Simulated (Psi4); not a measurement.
# MoO3 (molybdenum trioxide): TPSSh/def2-SVPD (core potential)

What is the vertical singlet–triplet gap of MoO3 (molybdenum trioxide) at TPSSh/def2-SVPD (core potential)? 

The calculation is run with Psi4 1.11.

## 1. Starting point

MoO3 has 4 atoms, charge 0, and is taken as a singlet. SMILES: `[O]=[Mo](=[O])=[O]`. The coordinates come from a PBE0-D4/def2-TZVP relaxation.

Bond lengths: O1–Mo2 1.692 Å, Mo2–O3 1.692 Å, Mo2–O4 1.692 Å. Angles: O1–Mo2–O3 110.3°, O1–Mo2–O4 110.3°, O3–Mo2–O4 110.3°.

## 2. Energy and gradient at TPSSh/def2-SVPD (core potential)

Input file input.inp:

```
memory 1600 mb

molecule {
  0 1
  O
  Mo 1 R2
  O 2 R3 1 A3
  O 2 R4 1 A4 3 D4

  R2 = 1.692151
  R3 = 1.692167
  A3 = 110.29086
  R4 = 1.69207
  A4 = 110.28925
  D4 = -122.06303
  symmetry c1
}

set {
  basis def2-SVPD
  puream true
  e_convergence 1e-09
  d_convergence 1e-08
  scf_type pk
  dft_radial_points 99
  dft_spherical_points 590
}

result, w = gradient("tpssh", return_wfn=True)
oeprop(w, "QUADRUPOLE", "DIPOLE", "MULLIKEN_CHARGES", title="TPSSH")
```

Run with:

```sh
$ psi4 -n 1 input.inp input.out
```

input.out:

```text
[...]
    !!!  WARNING: ECP capability is in beta. Please check occupations closely.  !!!
[...]
  Running in c1 symmetry.
[...]
  Nuclear repulsion =  141.662141978106575
[...]
  Multiplicity = 1
[...]
  Nalpha       = 19
  Nbeta        = 19
[...]
    Number of basis functions: 103
[...]
   @RKS iter   1:  -292.28680607997921    5.82034e-01   1.79163e-02 DIIS/ADIIS
[...]
   @RKS iter  14:  -293.75803770733717   -4.43379e-12   3.31712e-09 DIIS
[...]
    Orbital Energies [Eh]
    ---------------------
    Doubly Occupied:
       1A    -19.096672     2A    -19.096659     3A    -19.096638
       4A     -2.650839     5A     -1.670804     6A     -1.670792
       7A     -1.663038     8A     -0.903858     9A     -0.888022
      10A     -0.888007    11A     -0.428702    12A     -0.428696
      13A     -0.404767    14A     -0.404748    15A     -0.400396
      16A     -0.329931    17A     -0.312317    18A     -0.312316
      19A     -0.305094
[...]
  @RKS Final Energy:  -293.75803770733717
   => Energetics <=
    Nuclear Repulsion Energy =            141.6621419781065754
    One-Electron Energy =                -708.1983326650896515
    Two-Electron Energy =                 303.0981725271602727
    DFT Exchange-Correlation Energy =     -30.3200195475143524
    Empirical Dispersion Energy =           0.0000000000000000
    VV10 Nonlocal Energy =                  0.0000000000000000
    Total Energy =                       -293.7580377073371665
[...]
  -Total Gradient:
     Atom            X                  Y                   Z
    ------   -----------------  -----------------  -----------------
       1        0.001398274880     0.000815993039     0.018759415657
       2       -0.018715363863    -0.010274044051    -0.007171951709
       3        0.001383427697     0.017890286581    -0.005811774245
       4        0.015915364528    -0.008374392962    -0.005829494176
[...]
 Multipole Moments:
 ------------------------------------------------------------------------------------
     Multipole            Electronic (a.u.)      Nuclear  (a.u.)        Total (a.u.)
 ------------------------------------------------------------------------------------
 L = 1.  Multiply by 2.5417464519 to convert [e a0] to [Debye]
 Dipole X            :         11.3353539           -9.7442940            1.5910599
 Dipole Y            :          6.2759390           -5.3948856            0.8810534
 Dipole Z            :          4.3706487           -3.7570989            0.6135498
 Magnitude           :                                                    1.9194192
 L = 2.  Multiply by 1.3450342976 to convert [e a0^2] to [Debye ang]
 Quadrupole XX       :        -69.5454554           43.2994803          -26.2459751
 Quadrupole XY       :         40.2043679          -37.0133314            3.1910365
[...]
  Mulliken Charges: (a.u.)
   Center  Symbol    Alpha    Beta     Spin     Total
       1     O     4.36117  4.36117  0.00000 -0.72235
       2    MO     5.91651  5.91651  0.00000  2.16697
       3     O     4.36118  4.36118  0.00000 -0.72235
       4     O     4.36114  4.36114  0.00000 -0.72227
   Total alpha = 19.00000, Total beta = 19.00000, Total charge = -0.00000
    Psi4 run time: 0:01:03.31
```

It took 65 s on 1 thread of Intel Xeon Platinum 8259CL at 2.50GHz (Skylake/Cascade Lake), shared host; peak memory 0.69 GiB.

## 3. The triplet, same level

Input file moo3.xyz:

```xyz
4
MoO3
O     -0.968000    -0.149800     1.262500
Mo    -0.138100    -0.336500    -0.200300
O      1.507000    -0.607600     0.088800
O     -0.345200     1.033600    -1.171400
```

Input file job.py:

```python
import psi4

psi4.set_memory(1600000000)
psi4.set_num_threads(1)
psi4.core.set_output_file('run.log', False)

with open('moo3.xyz') as f:
    atoms = ''.join(f.readlines()[2:])
mol = psi4.geometry('0 3\n' + atoms + 'symmetry c1')

options = {'basis': 'def2-SVPD', 'reference': 'uks', 'puream': True, 'e_convergence': 1e-09, 'd_convergence': 1e-08, 'scf_type': 'pk', 'dft_radial_points': 99, 'dft_spherical_points': 590, 'maxiter': 100}
psi4.set_options(options)

e, wfn = psi4.gradient("tpssh", return_wfn=True)
print('gradient / Eh bohr^-1')
print(e.np.round(6))
print(f'energy = {wfn.energy():.10f} Eh')
for k, v in sorted(psi4.core.scalar_variables().items()):
    print(f'{k:45s} {v:18.10f}')
```

Run with:

```sh
$ python job.py
```

run.log:

```text
[...]
    !!!  WARNING: ECP capability is in beta. Please check occupations closely.  !!!
[...]
  Running in c1 symmetry.
[...]
  Nuclear repulsion =  141.662163783728460
[...]
  Multiplicity = 3
[...]
  Nalpha       = 20
  Nbeta        = 18
[...]
    Number of basis functions: 103
[...]
   @UKS iter   1:  -292.67322337081509    1.25108e-01   1.47539e-02 ADIIS/DIIS
[...]
   @UKS iter  37:  -293.67722834120332   -1.47224e-11   4.94711e-09 DIIS
[...]
   @S^2 Observed:                2.022805619E+00
[...]
    Orbital Energies [Eh]
    ---------------------
    Alpha Occupied:
       1A    -19.142318     2A    -19.142263     3A    -19.141953
       4A     -2.650508     5A     -1.677490     6A     -1.677457
       7A     -1.655295     8A     -0.951288     9A     -0.934127
      10A     -0.933889    11A     -0.470457    12A     -0.470294
      13A     -0.431108    14A     -0.427467    15A     -0.427352
      16A     -0.375850    17A     -0.365149    18A     -0.360585
      19A     -0.360490    20A     -0.234274
    Alpha Virtual:
      21A     -0.115946    22A     -0.115916    23A     -0.036255
      24A     -0.024549    25A     -0.024513    26A      0.019752
[...]
  @UKS Final Energy:  -293.67722834120332
   => Energetics <=
    Nuclear Repulsion Energy =            141.6621637837284595
    One-Electron Energy =                -707.2794282702454893
    Two-Electron Energy =                 302.2196556858372105
    DFT Exchange-Correlation Energy =     -30.2796195405235018
    Empirical Dispersion Energy =           0.0000000000000000
    VV10 Nonlocal Energy =                  0.0000000000000000
    Total Energy =                       -293.6772283412033175
[...]
 Multipole Moments:
 ------------------------------------------------------------------------------------
     Multipole            Electronic (a.u.)      Nuclear  (a.u.)        Total (a.u.)
 ------------------------------------------------------------------------------------
 L = 1.  Multiply by 2.5417464519 to convert [e a0] to [Debye]
 Dipole X            :         -4.7148191            4.4055885           -0.3092306
 Dipole Y            :         -9.9720994            9.3146935           -0.6574058
 Dipole Z            :         -6.0533038            5.6567727           -0.3965310
 Magnitude           :                                                    0.8276731
[...]
  -Total Gradient:
     Atom            X                  Y                   Z
    ------   -----------------  -----------------  -----------------
       1        0.030979962755    -0.006433307673    -0.054031317778
       2        0.021983457806     0.046000323602     0.028297469553
       3       -0.060932763947     0.010578257443    -0.010456234041
       4        0.007904074301    -0.050102679217     0.036212409543
[...]
```

The script printed:

```text
gradient / Eh bohr^-1
[[ 0.03098  -0.006433 -0.054031]
 [ 0.021983  0.046     0.028297]
 [-0.060933  0.010578 -0.010456]
 [ 0.007904 -0.050103  0.036212]]
energy = -293.6772283412 Eh
CURRENT ENERGY                                   -293.6772283412
CURRENT REFERENCE ENERGY                         -293.6772283412
DD SOLVATION ENERGY                                 0.0000000000
DFT FUNCTIONAL TOTAL ENERGY                      -293.6772283412
DFT TOTAL ENERGY                                 -293.6772283412
DFT VV10 ENERGY                                     0.0000000000
DFT XC ENERGY                                     -30.2796195405
GRID ELECTRONS ALPHA                               20.0000001312
GRID ELECTRONS BETA                                18.0000000613
GRID ELECTRONS TOTAL                               38.0000001925
NUCLEAR REPULSION ENERGY                          141.6621637837
ONE-ELECTRON ENERGY                              -707.2794282702
PCM POLARIZATION ENERGY                             0.0000000000
PE ENERGY                                           0.0000000000
SCF ITERATION ENERGY                             -293.6772283412
SCF ITERATIONS                                     37.0000000000
SCF TOTAL ENERGY                                 -293.6772283412
TWO-ELECTRON ENERGY                               302.2196556858
XC GRID RADIAL POINTS                              99.0000000000
XC GRID SPHERICAL POINTS                          590.0000000000
XC GRID TOTAL POINTS                           225733.0000000000
```

Run time: 3.3 min. Hardware: 1 thread of Intel Xeon Platinum 8259CL at 2.50GHz (Skylake/Cascade Lake), shared host; peak memory 0.68 GiB.

## 4. What came out

Level: TPSSh/def2-SVPD (core potential).

| quantity | value |
| --- | --- |
| singlet: total energy | -293.75804 Eh |
| singlet: dipole moment | 4.88 D |
| singlet: HOMO energy | -8.30 eV |
| singlet: LUMO energy | -5.08 eV |
| singlet: HOMO–LUMO gap | 3.22 eV |
| singlet: largest force on an atom | 1.158 eV/Å |
| triplet: total energy | -293.67723 Eh |
| triplet: dipole moment | 2.10 D |
| triplet: HOMO energy (highest over α and β) | -6.37 eV |
| triplet: ⟨S²⟩ | 2.023 |
| triplet: largest force on an atom | 3.225 eV/Å |
| vertical energy of the triplet above the singlet | 2.199 eV |

At this shape the triplet lies 2.20 eV (51 kcal/mol) above the singlet. The largest force (singlet) is 1.16 eV/Å: the shape isn't a stationary point for this species at this level. Mulliken charges (singlet) run from -0.72 on O1 to +2.17 on Mo2; in a basis this large or diffuse they mean little.
